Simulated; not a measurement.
# C3H3NSe, SMILES c1cn[se]c1: a ladder of methods at one geometry

Program: the Python package of the program (0.2.0).

The script, `methods.py`:
```python
from pathlib import Path

import dft as az
import numpy as np


def main() -> None:
    geometry_ang = [
        ("C", [-0.3807, -0.5175, -0.1149]),
        ("C", [0.9679, -0.5194, 0.1785]),
        ("N", [1.6101, 0.6432, 0.3902]),
        ("Se", [0.3798, 1.9296, 0.202]),
        ("C", [-1.0651, 0.6786, -0.1898]),
        ("H", [-0.9003, -1.4517, -0.2857]),
        ("H", [1.5106, -1.4535, 0.2388]),
        ("H", [-2.1223, 0.6907, -0.4192]),
    ]
    c3h3nse = az.Crystal.molecule()
    for symbol, xyz in geometry_ang:
        c3h3nse = c3h3nse.atom(symbol, xyz)

    job = c3h3nse.calculation().basis(gaussian="def2-SVP")

    print("functional    E (Ha)        dipole (D)   HOMO (eV)  LUMO (eV)")
    for name in ["r2scan", "cam_b3lyp", "lda", "hf"]:
        report = job.functional(name).forces().orbitals().run(runs_dir="runs").report
        lines = Path(report["orbitals_path"]).read_text().splitlines()
        field_of = lambda key: [line.split("=")[1].strip() for line in lines if line.startswith(key)]
        orbitals = [(27.211386 * float(e), s, float(n)) for e, s, n in zip(field_of("Ene="), field_of("Spin="), field_of("Occup="))]
        homo = max(e for e, _, n in orbitals if n > 0.5)
        lumo = min(e for e, _, n in orbitals if n < 0.5)
        dipole = 4.803205 * np.linalg.norm(report["charge_distribution"]["dipole_moment_e_ang"])
        print(f"{name:10s} {report['free_energy_ev'] / 27.211386246:14.6f} {dipole:9.3f} {homo:11.3f} {lumo:10.3f}")


if __name__ == "__main__":
    main()
```

```console
$ python methods.py
functional    E (Ha)        dipole (D)   HOMO (eV)  LUMO (eV)
r2scan       -2571.862901     2.349      -6.421     -2.196
cam_b3lyp    -2571.987680     2.397      -8.337     -0.245
lda          -2567.044386     2.253      -6.293     -2.384
hf           -2569.148933     2.880      -9.295      2.076
```

What to keep in mind:
- Total energies depend on the basis set; only differences at equal settings carry meaning.
- The geometry is a force-field or estimated start, not a minimum of this method, and the basis set is short of its limit. A lower total doesn't mark the better method: functionals have no common bound, and MP2 and coupled cluster aren't variational.
- Levels such as HOMO and LUMO are orbital energies: with these approximate functionals they aren't the ionisation energy and electron affinity, and their gap isn't the fundamental gap.
- The whole script took 14 s on 1 thread of Arm Neoverse V2 (shared host), peak memory 0.33 GiB.
